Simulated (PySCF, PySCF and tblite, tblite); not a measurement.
# C8H9N: conformers and averaged spectra

Aim: find the conformers of C8H9N (`C/N=C/c1ccccc1`), weigh them, and average their properties.

Programs: PySCF 2.14.0 with density-fitted response routines of our own, and tblite 0.8.0. All values are computed, except where a source is named. Atoms count from 0 throughout.

## 1. The starting structure

18 atoms, charge 0, multiplicity 1; geometry from: MMFF94s geometry.

Bonds of the start (Å): C0–H10 1.10, C0–H11 1.10, C0–H9 1.10, C0–N1 1.44, C2–C3 1.46, C2–H12 1.10, C3–C4 1.41, C3–C8 1.40, C4–C5 1.39, C4–H13 1.08, C5–C6 1.40, C5–H14 1.09, C6–C7 1.39, C6–H15 1.09, C7–C8 1.40, C7–H16 1.09, C8–H17 1.09, N1–C2 1.29.

## 2. GFN2-xTB relaxation, conformer 1

The job: settings as JSON, then the geometry in Å.

```
{"job": {"xc": "GFN2-xTB", "basis": "xTB", "kind": "relax"}, "charge": 0, "multiplicity": 1}
C     -3.343500     0.894600     0.442500
N     -1.952400     0.622200     0.714200
C     -1.240000     0.236800    -0.287300
C      0.187000    -0.073300    -0.181700
C      0.843900     0.013200     1.064100
C      2.198200    -0.294400     1.140700
C      2.902000    -0.693500     0.000600
C      2.250600    -0.787300    -1.219100
C      0.890600    -0.487500    -1.314300
H     -3.580200     1.933600     0.714900
H     -3.984700     0.244200     1.055500
H     -3.640300     0.747600    -0.602700
H     -1.694700     0.139600    -1.288900
H      0.307700     0.328000     1.943600
H      2.712100    -0.210900     2.101300
H      3.956900    -0.935400     0.086600
H      2.793700    -1.103100    -2.104900
H      0.384300    -0.568000    -2.276700
```

The run is started by

```
$ OMP_NUM_THREADS=1 python ens_run.py task.json out
```

One launch serves the whole session.

Output:

```text
step      E/eV     max force
  0    -669.37845    1.615
  1    -669.41168    1.149
  2    -669.43090    0.300
  3    -669.44090    0.219
  4    -669.44707    0.258
  5    -669.44994    0.167
  6    -669.45224    0.124
  7    -669.45405    0.169
  8    -669.45597    0.149
  9    -669.45755    0.124
 10    -669.45858    0.083
 11    -669.45915    0.064
 12    -669.45953    0.045
 13    -669.45980    0.033
 14    -669.45980    0.033
 15    -669.45990    0.027
 16    -669.46012    0.044
 17    -669.46024    0.066
 18    -669.46056    0.094
 19    -669.46103    0.099
 20    -669.46136    0.059
 21    -669.46171    0.051
 22    -669.46212    0.071
 23    -669.46265    0.084
 24    -669.46322    0.066
 25    -669.46373    0.055
 26    -669.46414    0.049
 27    -669.46445    0.050
 28    -669.46469    0.032
 29    -669.46487    0.027
 30    -669.46499    0.026
 31    -669.46505    0.020
 32    -669.46510    0.017
 33    -669.46515    0.022
 34    -669.46520    0.023
 35    -669.46523    0.018
 36    -669.46524    0.007
 37    -669.46525    0.006
 38    -669.46525    0.005
 39    -669.46525    0.006
 40    -669.46525    0.003
```

Relaxing gained 0.087 eV and moved the atoms by 0.07 Å on average (rms).

## 3. Shieldings, conformer 1: B97-2/pcSseg-1 in chloroform

The job: settings as JSON, then the geometry in Å.

```
{"job": {"xc": "B97-2", "basis": "pcSseg-1", "solvent": "chloroform", "kind": "nmr", "pop": true}, "charge": 0, "multiplicity": 1}
C     -3.322631     0.894945     0.474547
N     -1.939790     0.597017     0.640427
C     -1.241451     0.227200    -0.342265
C      0.173488    -0.084557    -0.209638
C      0.814529     0.017327     1.025754
C      2.157402    -0.280831     1.140090
C      2.878930    -0.684616     0.026419
C      2.251333    -0.788928    -1.204077
C      0.906776    -0.490953    -1.323249
H     -3.490867     1.924567     0.795222
H     -3.894318     0.246158     1.140537
H     -3.683188     0.769439    -0.557016
H     -1.661720     0.119609    -1.356462
H      0.233801     0.333054     1.877969
H      2.648694    -0.199836     2.098772
H      3.929754    -0.917713     0.117589
H      2.812673    -1.103246    -2.072008
H      0.417824    -0.572318    -2.284268
```

Output:

```text
coarse grid: 15336 points
cycle   1  E = -364.7515353640  dE =  1.443e+00  |g| = 3.929e-01  |ddm| = 4.203e+00
cycle   2  E = -364.7364959497  dE =  1.504e-02  |g| = 4.940e-01  |ddm| = 1.100e+00
cycle   3  E = -364.7914235100  dE = -5.493e-02  |g| = 1.236e-01  |ddm| = 5.737e-01
cycle   4  E = -364.7946898185  dE = -3.266e-03  |g| = 3.338e-02  |ddm| = 1.311e-01
cycle   5  E = -364.7949435992  dE = -2.538e-04  |g| = 7.091e-03  |ddm| = 4.656e-02
cycle   6  E = -364.7949540919  dE = -1.049e-05  |g| = 2.487e-03  |ddm| = 9.503e-03
cycle   7  E = -364.7949555660  dE = -1.474e-06  |g| = 5.443e-04  |ddm| = 2.508e-03
final grid: 149008 points
cycle   8  E = -364.8340156501  dE = -7.233e-05  |g| = 2.125e-03  |ddm| = 6.114e-02
cycle   9  E = -364.8340150398  dE =  6.103e-07  |g| = 2.571e-03  |ddm| = 5.298e-03
cycle  10  E = -364.8340167290  dE = -1.689e-06  |g| = 4.911e-04  |ddm| = 2.823e-03
cycle  11  E = -364.8340167789  dE = -4.993e-08  |g| = 2.787e-04  |ddm| = 7.648e-04
cycle  12  E = -364.8340167986  dE = -1.974e-08  |g| = 4.631e-05  |ddm| = 2.956e-04
cycle  13  E = -364.8340167990  dE = -3.894e-10  |g| = 2.182e-05  |ddm| = 6.509e-05
converged SCF energy = -364.8340167990

GIAO shielding tensors (ppm)
atom      isotropic    diamagn.    paramagn.     s11        s22        s33       span
  0 C      135.257     244.872    -109.616    110.576    119.194    176.000     65.424
  1 N      -91.879     329.848    -421.727   -451.674    -91.131    267.169    718.843
  2 C       23.095     253.158    -230.063    -70.377     48.950     90.712    161.089
  3 C       47.876     259.638    -211.762    -45.015     16.915    171.727    216.743
  4 C       56.792     249.355    -192.563    -48.441     36.277    182.540    230.981
  5 C       54.857     254.172    -199.315    -53.139     39.908    177.803    230.941
  6 C       52.308     253.491    -201.183    -56.649     37.401    176.171    232.821
  7 C       54.967     253.538    -198.571    -53.647     41.005    177.543    231.191
  8 C       51.841     250.085    -198.244    -47.938     33.632    169.829    217.766
  9 H       27.607      27.322       0.285     24.525     26.450     31.845      7.321
 10 H       27.605      27.320       0.286     24.526     26.448     31.843      7.317
 11 H       28.338      28.062       0.276     25.769     27.086     32.159      6.390
 12 H       23.385      33.271      -9.885     21.964     22.230     25.963      4.000
 13 H       23.111      33.954     -10.843     18.366     23.376     27.592      9.226
 14 H       24.016      30.405      -6.389     20.499     24.481     27.070      6.571
 15 H       24.049      29.147      -5.098     20.881     24.378     26.888      6.008
 16 H       24.026      29.681      -5.655     20.736     24.500     26.841      6.105
 17 H       24.088      33.086      -8.998     20.910     23.784     27.571      6.661
```

Run time: 28 s. Hardware: 1 thread of Arm Neoverse V1, shared host; peak memory 0.98 GiB.

In short: HOMO -6.77 eV, LUMO -1.32 eV; dipole 1.53 D.

## 4. Single-point energy, conformer 1: PBE0/def2-SVP in chloroform

Changed since step 3:

```diff
@@ -1,2 +1,2 @@
-{"job": {"xc": "B97-2", "basis": "pcSseg-1", "solvent": "chloroform", "kind": "nmr", "pop": true}, "charge": 0, "multiplicity": 1}
+{"job": {"xc": "PBE0", "basis": "def2-SVP", "solvent": "chloroform", "kind": "sp"}, "charge": 0, "multiplicity": 1}
 C     -3.322631     0.894945     0.474547
```

Output:

```text
coarse grid: 15336 points
cycle   1  E = -364.2230480139  dE =  1.428e+00  |g| = 3.574e-01  |ddm| = 5.130e+00
cycle   2  E = -364.2154890128  dE =  7.559e-03  |g| = 4.277e-01  |ddm| = 1.019e+00
cycle   3  E = -364.2571067916  dE = -4.162e-02  |g| = 1.088e-01  |ddm| = 5.421e-01
cycle   4  E = -364.2596545663  dE = -2.548e-03  |g| = 3.281e-02  |ddm| = 1.354e-01
cycle   5  E = -364.2599097638  dE = -2.552e-04  |g| = 6.194e-03  |ddm| = 4.740e-02
cycle   6  E = -364.2599182073  dE = -8.444e-06  |g| = 2.069e-03  |ddm| = 9.213e-03
final grid: 149008 points
cycle   7  E = -364.3113717516  dE = -3.690e-05  |g| = 7.511e-03  |ddm| = 5.347e-02
cycle   8  E = -364.3113708328  dE =  9.188e-07  |g| = 7.966e-03  |ddm| = 1.751e-02
cycle   9  E = -364.3113872501  dE = -1.642e-05  |g| = 1.257e-03  |ddm| = 9.039e-03
cycle  10  E = -364.3113876308  dE = -3.807e-07  |g| = 2.746e-04  |ddm| = 1.384e-03
cycle  11  E = -364.3113876452  dE = -1.435e-08  |g| = 9.774e-05  |ddm| = 4.294e-04
cycle  12  E = -364.3113876473  dE = -2.138e-09  |g| = 3.263e-05  |ddm| = 1.368e-04
cycle  13  E = -364.3113876475  dE = -2.277e-10  |g| = 1.141e-05  |ddm| = 4.461e-05
converged SCF energy = -364.3113876475
```

Run time: 11 s. Hardware: 1 thread of Arm Neoverse V1, shared host; peak memory 0.78 GiB.

In short: HOMO -6.93 eV, LUMO -1.17 eV; dipole 1.40 D.

## 5. Couplings, conformer 1: B3LYP/6-31G*+pcJ-1

Changed since step 4:

```diff
@@ -1,2 +1,2 @@
-{"job": {"xc": "PBE0", "basis": "def2-SVP", "solvent": "chloroform", "kind": "sp"}, "charge": 0, "multiplicity": 1}
+{"job": {"xc": "B3LYP", "basis": {"default": "6-31G*", "H": "pcJ-1"}, "nuclei": ["H", "F", "P", "Si", "B"], "kind": "j"}, "charge": 0, "multiplicity": 1}
 C     -3.322631     0.894945     0.474547
```

Output:

```text
coarse grid: 15336 points
cycle   1  E = -365.0236915160  dE =  1.444e+00  |g| = 4.683e-01  |ddm| = 4.197e+00
cycle   2  E = -364.9874707541  dE =  3.622e-02  |g| = 6.247e-01  |ddm| = 1.256e+00
cycle   3  E = -365.0786906271  dE = -9.122e-02  |g| = 1.761e-01  |ddm| = 7.740e-01
cycle   4  E = -365.0858057828  dE = -7.115e-03  |g| = 3.842e-02  |ddm| = 1.911e-01
cycle   5  E = -365.0861449666  dE = -3.392e-04  |g| = 9.692e-03  |ddm| = 4.862e-02
cycle   6  E = -365.0861649347  dE = -1.997e-05  |g| = 3.867e-03  |ddm| = 1.233e-02
cycle   7  E = -365.0861686698  dE = -3.735e-06  |g| = 1.113e-03  |ddm| = 4.403e-03
final grid: 149008 points
cycle   8  E = -365.0143349727  dE = -4.282e-05  |g| = 7.051e-03  |ddm| = 3.961e-02
cycle   9  E = -365.0143300641  dE =  4.909e-06  |g| = 8.298e-03  |ddm| = 1.530e-02
cycle  10  E = -365.0143479533  dE = -1.789e-05  |g| = 1.826e-03  |ddm| = 8.963e-03
cycle  11  E = -365.0143488751  dE = -9.218e-07  |g| = 3.102e-04  |ddm| = 2.133e-03
cycle  12  E = -365.0143488927  dE = -1.762e-08  |g| = 1.522e-04  |ddm| = 4.220e-04
cycle  13  E = -365.0143488979  dE = -5.182e-09  |g| = 4.881e-05  |ddm| = 1.990e-04
cycle  14  E = -365.0143488984  dE = -5.547e-10  |g| = 1.290e-05  |ddm| = 5.166e-05
converged SCF energy = -365.0143488984

Indirect spin-spin couplings (Hz)
  i      j    bonds     total        FC       PSO       DSO        SD
  9 H   10 H    2    -21.021   -20.517     2.127    -2.630         -
  9 H   11 H    2    -10.707   -10.119     2.070    -2.658         -
  9 H   12 H    4     -3.473    -3.006     0.816    -1.282         -
  9 H   13 H    6     -0.642    -0.626     0.079    -0.095         -
  9 H   15 H    8     -0.857    -0.636     0.428    -0.648         -
  9 H   17 H    6     -0.856    -0.647     0.449    -0.657         -
 10 H   11 H    2    -10.699   -10.110     2.070    -2.659         -
 10 H   12 H    4     -3.471    -3.005     0.816    -1.282         -
 10 H   13 H    6     -0.643    -0.626     0.081    -0.098         -
 10 H   15 H    8     -0.856    -0.636     0.428    -0.649         -
 10 H   17 H    6     -0.856    -0.647     0.448    -0.657         -
 11 H   12 H    4      0.552    -0.061    -1.326     1.939         -
 11 H   13 H    6     -0.254     0.014     0.635    -0.903         -
 11 H   14 H    7     -0.248    -0.005     0.516    -0.759         -
 11 H   15 H    8     -0.216     0.015     0.451    -0.682         -
 11 H   16 H    7     -0.177    -0.007     0.343    -0.513         -
 12 H   13 H    4     -1.072    -0.468     1.114    -1.718         -
 12 H   14 H    5      0.372     0.816     0.885    -1.329         -
 12 H   15 H    6     -0.519    -0.140     0.727    -1.106         -
 12 H   16 H    5     -0.204     0.001     0.501    -0.706         -
 12 H   17 H    4      0.315    -0.390    -1.271     1.975         -
 13 H   14 H    3      9.035     9.217     0.161    -0.343         -
 13 H   15 H    4      0.527     1.171     1.177    -1.821         -
 13 H   17 H    4      0.930     1.604     1.235    -1.909         -
 14 H   15 H    3      8.288     8.499     0.224    -0.436         -
 14 H   16 H    4      0.409     1.073     1.219    -1.884         -
 15 H   16 H    3      8.469     8.693     0.218    -0.443         -
 15 H   17 H    4      0.348     1.001     1.195    -1.847         -
 16 H   17 H    3      8.651     8.845     0.147    -0.341         -
```

It took 37 s on 1 thread of Arm Neoverse V1, shared host; peak memory 1.1 GiB.

In short: HOMO -6.44 eV, LUMO -1.06 eV; dipole 0.98 D.

[end of part 1 of 2]
